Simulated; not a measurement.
Run this with the DFT code, driven from Python and show what comes out.

Script `bde_ch4bclfn.py`:
```python
import dft as az
from ase import Atoms


def single_point(molecule, charge=0, unpaired=0):
    calc = molecule.calculation().basis(gaussian="def2-SVPD").functional("r2scan")
    if charge:
        calc = calc.charge(charge)
    if unpaired:
        calc = calc.spin("collinear", total=unpaired)
    report = calc.run(threads=1).report
    if report["published_state_doubts"]:
        print("  doubts:", report["published_state_doubts"])
    return report["free_energy_ev"]

def without(molecule, index):
    rest = az.Crystal.molecule()
    for i, site in enumerate(molecule.cartesian_sites):
        if i != index:
            rest = rest.atom(site.symbol, site.position_ang)
    return rest

atoms = Atoms(["C", "N", "B", "F", "Cl", "H", "H", "H", "H"], positions=[
    (-1.0185, -0.4635, -0.0453),
    (0.2042, -0.3841, 0.6576),
    (1.2532, 0.2704, -0.224),
    (2.5418, -0.4718, -0.5662),
    (1.1803, 2.0495, -0.6798),
    (-1.4277, 0.6238, -0.2945),
    (-0.947, -1.0097, -0.9896),
    (-1.7898, -0.8959, 0.5755),
    (0.0919, 0.2349, 1.5492),
])
system = az.Crystal.molecule_from_ase(atoms)

whole = single_point(system, 0)
hydrogen = single_point(az.Crystal.molecule().atom("H", (0, 0, 0)), 0, 1)
print(f"E(molecule) = {whole:.5f} eV, E(H) = {hydrogen:.5f} eV")
for index in [7, 8]:
    radical = single_point(without(system, index), 0, 1)
    print(f"H{index}: homolysis {(radical + hydrogen - whole):.3f} eV")
    anion = single_point(without(system, index), -1)
    print(f"H{index}: loss of a proton {(anion - whole):.3f} eV")
```

```console
$ python bde_ch4bclfn.py
E(molecule) = -18498.26311 eV, E(H) = -13.58417 eV
H7: homolysis 4.538 eV
H7: loss of a proton 17.319 eV
H8: homolysis 4.027 eV
H8: loss of a proton 15.724 eV
```

Reading the output:
- Total energies depend on the basis set; only differences at equal settings carry meaning.
- The geometry is a force-field or estimated start, not a minimum of this method, and the basis set is short of its limit. All parts are taken at fixed geometry, without zero-point energy.
- Wall time of the script: 74 s on 1 thread of Arm Neoverse V1, on a shared host, peak memory 0.31 GiB.
